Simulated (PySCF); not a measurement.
**C3H9Si+ (SMILES C[Si+](C)C): levels of theory compared**

We compute a comparison of 6 runs (HF/STO-3G, HF/3-21G, PBE/6-31G, B3LYP/6-31G*, B3LYP/6-31G**, PBE0/def2-SVP) of C3H9Si+. Input form: a Python script.

Program for the calculation: PySCF 2.14.0.

**1. Starting point**

C3H9Si+ has 13 atoms, charge +1, and is taken as a singlet. SMILES: `C[Si+](C)C`. The coordinates come from a GFN2-xTB relaxation.

Bond lengths: C1–Si2 1.880 Å, Si2–C3 1.880 Å, Si2–C4 1.880 Å, C1–H5 1.090 Å, C1–H6 1.090 Å, C1–H7 1.091 Å, C3–H8 1.090 Å, C3–H9 1.091 Å, C3–H10 1.090 Å, C4–H11 1.090 Å, C4–H12 1.090 Å, C4–H13 1.090 Å. Some angles: C1–Si2–C3 119.7°, C1–Si2–C4 119.5°, C3–Si2–C4 120.8°, Si2–C1–H5 111.5°, Si2–C1–H6 111.5°, Si2–C1–H7 112.0°, Si2–C3–H8 111.4°, Si2–C3–H9 112.2°, Si2–C3–H10 111.4°, Si2–C4–H11 111.3°.

**2. Energy and forces at HF/STO-3G (run 1)**

File input.py:

```python
from pyscf import gto, scf

mol = gto.M(
    atom='''
C     -1.331066     2.999487    -1.305196
Si     0.008012    -0.018538     0.007086
C      2.297869     0.105466     2.719391
C     -0.962948    -3.126552    -1.411947
H      0.155411     4.243985    -2.002467
H     -2.361194     4.055881     0.132621
H     -2.630385     2.653742    -2.867187
H      3.964872     1.219799     2.245127
H      2.945346    -1.770050     3.276237
H      1.449968     0.984396     4.378666
H     -0.483411    -3.216257    -3.413507
H     -2.999468    -3.406288    -1.275074
H     -0.053007    -4.725090    -0.483732
''',
    basis='sto-3g',
    max_memory=1860,
    charge=1,
    unit='bohr',
    verbose=4,
)

mf = scf.RHF(mol)
mf.conv_tol = 1e-10
mf.kernel()
if not mf.converged:
    mf = mf.newton().run(mf.mo_coeff, mf.mo_occ)

e_final = mf.e_tot
print('Final energy', e_final)
grad = mf.nuc_grad_method().kernel()
mf.analyze()
```

Run with:

```
$ OMP_NUM_THREADS=1 python input.py
```

Standard output:

```text
PySCF version 2.14.0

[... 63 lines left out ...]
converged SCF energy = -402.920077273923
[... 16 lines left out ...]
Two-electron Energy =                  303.731787198726238
[... 6 lines left out ...]
MO #3   energy= -11.2301048900391  occ= 2
[... 4 lines left out ...]
MO #8   energy= -4.32102837265639  occ= 2
[... 4 lines left out ...]
MO #13  energy= -0.744127331859493 occ= 2
[... 4 lines left out ...]
MO #18  energy= -0.71460902987383  occ= 2
[... 4 lines left out ...]
MO #23  energy= 0.305474527879413  occ= 0
[... 4 lines left out ...]
MO #28  energy= 0.519126035876823  occ= 0
[... 4 lines left out ...]
MO #33  energy= 0.572507216409106  occ= 0
[... 50 lines left out ...]
WARN: System has nonzero charge 1; the dipole moment is origin-dependent.
Location of origin: [0. 0. 0.]

Dipole moment(X, Y, Z, Debye):  0.01677,  0.02365,  0.02248
```

It took 1.9 s on 1 thread of Intel Xeon Platinum 8375C at 2.90GHz (Ice Lake), shared host; peak memory 0.12 GiB.

**3. Energy and forces at HF/3-21G (run 2)**

File job.py:

```python
import pyscf.grad
from pyscf import gto

mol = gto.M(
    atom=[
    ('C', (-0.704370, 1.587260, -0.690680)),
    ('Si', (0.004240, -0.009810, 0.003750)),
    ('C', (1.215980, 0.055810, 1.439040)),
    ('C', (-0.509570, -1.654500, -0.747170)),
    ('H', (0.082240, 2.245820, -1.059660)),
    ('H', (-1.249490, 2.146280, 0.070180)),
    ('H', (-1.391940, 1.404300, -1.517250)),
    ('H', (2.098120, 0.645490, 1.188070)),
    ('H', (1.558610, -0.936670, 1.733710)),
    ('H', (0.767290, 0.520920, 2.317090)),
    ('H', (-0.255810, -1.701970, -1.806350)),
    ('H', (-1.587250, -1.802530, -0.674740)),
    ('H', (-0.028050, -2.500410, -0.255980)),
],
    max_memory=1860,
    verbose=4,
    spin=0,
    basis='3-21g',
    charge=1,
)

mf = mol.RHF()
mf.conv_tol = 1e-10
mf.kernel()
if not mf.converged:
    mf = mf.newton().run(mf.mo_coeff, mf.mo_occ)

energy = mf.e_tot
print('E = %.10f Eh' % energy)
grad = mf.Gradients().kernel()
dip = mf.dip_moment()
pop, q = mf.mulliken_pop()
```

Run with:

```
$ OMP_NUM_THREADS=1 python job.py
```

Standard output:

```text
PySCF version 2.14.0

[... 65 lines left out ...]
converged SCF energy = -405.375659892897
[... 13 lines left out ...]
WARN: System has nonzero charge 1; the dipole moment is origin-dependent.
[... 2 lines left out ...]
Dipole moment(X, Y, Z, Debye):  0.00915,  0.07994,  0.02005
[... 72 lines left out ...]
charge of   12H =      0.29835
```

Run time: 2.1 s. Hardware: 1 thread of Intel Xeon Platinum 8375C at 2.90GHz (Ice Lake), shared host; peak memory 0.13 GiB.

Run 3 isn't shown in full; the table further down has it.

**4. Energy and gradient at B3LYP/6-31G(d) (spherical functions) (run 4)**

File calc.py:

```python
# C[Si+](C)C
import pyscf.grad
from pyscf import gto, dft

mol = gto.Mole()
mol.atom = '''
C       -0.704370       1.587260      -0.690680
Si       0.004240      -0.009810       0.003750
C        1.215980       0.055810       1.439040
C       -0.509570      -1.654500      -0.747170
H        0.082240       2.245820      -1.059660
H       -1.249490       2.146280       0.070180
H       -1.391940       1.404300      -1.517250
H        2.098120       0.645490       1.188070
H        1.558610      -0.936670       1.733710
H        0.767290       0.520920       2.317090
H       -0.255810      -1.701970      -1.806350
H       -1.587250      -1.802530      -0.674740
H       -0.028050      -2.500410      -0.255980
'''
mol.basis = '6-31g*'
mol.charge = 1
mol.verbose = 3
mol.max_memory = 1860
mol.spin = 0
mol.build()

myscf = dft.RKS(mol, xc='b3lyp')
myscf.conv_tol = 1e-10
myscf.grids.level = 5
myscf.kernel()
if not myscf.converged:
    myscf = myscf.newton().run(myscf.mo_coeff, myscf.mo_occ)

e_final = myscf.e_tot
print('E(%s) = %.9f' % ('B3LYP', e_final))
grad = myscf.Gradients().kernel()
myscf.analyze()
```

Run with:

```
$ OMP_NUM_THREADS=1 python calc.py
```

Standard output:

```text
converged SCF energy = -408.976720194695
[... 17 lines left out ...]
MO #8   energy= -3.89705278317379  occ= 2
[... 9 lines left out ...]
MO #18  energy= -0.582184816525287 occ= 2
[... 9 lines left out ...]
MO #28  energy= -0.033191168578468 occ= 0
[... 9 lines left out ...]
MO #38  energy= 0.264051063175436  occ= 0
[... 9 lines left out ...]
MO #48  energy= 0.551286061874332  occ= 0
[... 9 lines left out ...]
MO #58  energy= 0.795112930516479  occ= 0
[... 9 lines left out ...]
MO #68  energy= 1.5943458007559    occ= 0
[... 9 lines left out ...]
MO #78  energy= 2.10282066615235   occ= 0
[... 15 lines left out ...]
WARN: System has nonzero charge 1; the dipole moment is origin-dependent.
Location of origin: [0. 0. 0.]

Dipole moment(X, Y, Z, Debye):  0.00716,  0.06585,  0.01636
```

Run time: 25 s. Hardware: 1 thread of Intel Xeon Platinum 8375C at 2.90GHz (Ice Lake), shared host; peak memory 0.8 GiB.

Run 5 isn't shown in full; the table further down has it.

**5. Energy and forces at PBE0/def2-SVP (run 6)**

File input.py:

```python
import pyscf.grad
from pyscf import gto, dft

mol = gto.M(
    atom='''
C       -0.704370       1.587260      -0.690680
Si       0.004240      -0.009810       0.003750
C        1.215980       0.055810       1.439040
C       -0.509570      -1.654500      -0.747170
H        0.082240       2.245820      -1.059660
H       -1.249490       2.146280       0.070180
H       -1.391940       1.404300      -1.517250
H        2.098120       0.645490       1.188070
H        1.558610      -0.936670       1.733710
H        0.767290       0.520920       2.317090
H       -0.255810      -1.701970      -1.806350
H       -1.587250      -1.802530      -0.674740
H       -0.028050      -2.500410      -0.255980
''',
    basis='def2-svp',
    spin=0,
    max_memory=1860,
    charge=1,
    verbose=3,
)

ks = dft.RKS(mol)
ks.xc = 'pbe0'
ks.grids.level = 5
ks.conv_tol = 1e-10
ks.kernel()
if not ks.converged:
    ks = ks.newton().run(ks.mo_coeff, ks.mo_occ)

energy = ks.e_tot
print('E = %.10f Eh' % energy)
grad = ks.Gradients().kernel()
dip = ks.dip_moment()
pop, q = ks.mulliken_pop()
```

Run with:

```
$ OMP_NUM_THREADS=1 python input.py
```

Standard output:

```text
converged SCF energy = -408.520897434131
E = -408.5208974341 Eh
--------------- RKS gradients ---------------
         x                y                z
0 C    -0.0042900440     0.0206864737    -0.0032204430
1 Si     0.0005578364    -0.0010709016     0.0005031912
2 C     0.0123173856     0.0071965310     0.0157351671
[... 9 lines of this table left out ...]
12 H    -0.0043439576     0.0035131022    -0.0048222969
----------------------------------------------

WARN: System has nonzero charge 1; the dipole moment is origin-dependent.
Location of origin: [0. 0. 0.]

Dipole moment(X, Y, Z, Debye):  0.00878,  0.05756,  0.01730
[... 119 lines left out ...]
charge of   12H =      0.13885
```

Run time: 32 s. Hardware: 1 thread of Intel Xeon Platinum 8375C at 2.90GHz (Ice Lake), shared host; peak memory 1.1 GiB.

**6. All runs side by side**

| run | level | integration grid | energy (Eh) | HOMO energy (eV) | LUMO energy (eV) | HOMO–LUMO gap (eV) | wall time |
| --- | --- | --- | --- | --- | --- | --- | --- |
| 1 | HF/STO-3G | – | -402.920077 | -16.97 | -1.85 | 15.12 | 1.9 s |
| 2 | HF/3-21G | – | -405.375660 | -17.75 | -4.46 | 13.29 | 2.1 s |
| 3 | PBE/6-31G | 5 | -408.581442 | -13.38 | -8.68 | 4.70 | 19 s |
| 4 | B3LYP/6-31G* (spherical functions) | 5 | -408.976720 | -14.37 | -7.89 | 6.48 | 25 s |
| 5 | B3LYP/6-31G** (spherical functions) | 5 | -408.991220 | -14.37 | -7.88 | 6.48 | 35 s |
| 6 | PBE0/def2-SVP | 5 | -408.520897 | -14.73 | -7.74 | 6.98 | 32 s |

**7. Outcome**

| quantity | value |
| --- | --- |
| run 6: total energy | -408.52090 Eh |
| run 6: HOMO energy | -14.73 eV |
| run 6: LUMO energy | -7.74 eV |
| run 6: HOMO–LUMO gap | 6.98 eV |
| run 6: largest force on an atom | 1.125 eV/Å |

What this shows: The HOMO–LUMO gap runs from 4.70 eV (PBE/6-31G) to 15.12 eV (HF/STO-3G). The two ends differ in method and basis. Totals of different functionals can't be ranked against each other. In run 1 the basis is minimal, so the values are rough. All runs together took 1.9 min, the longest 35 s.
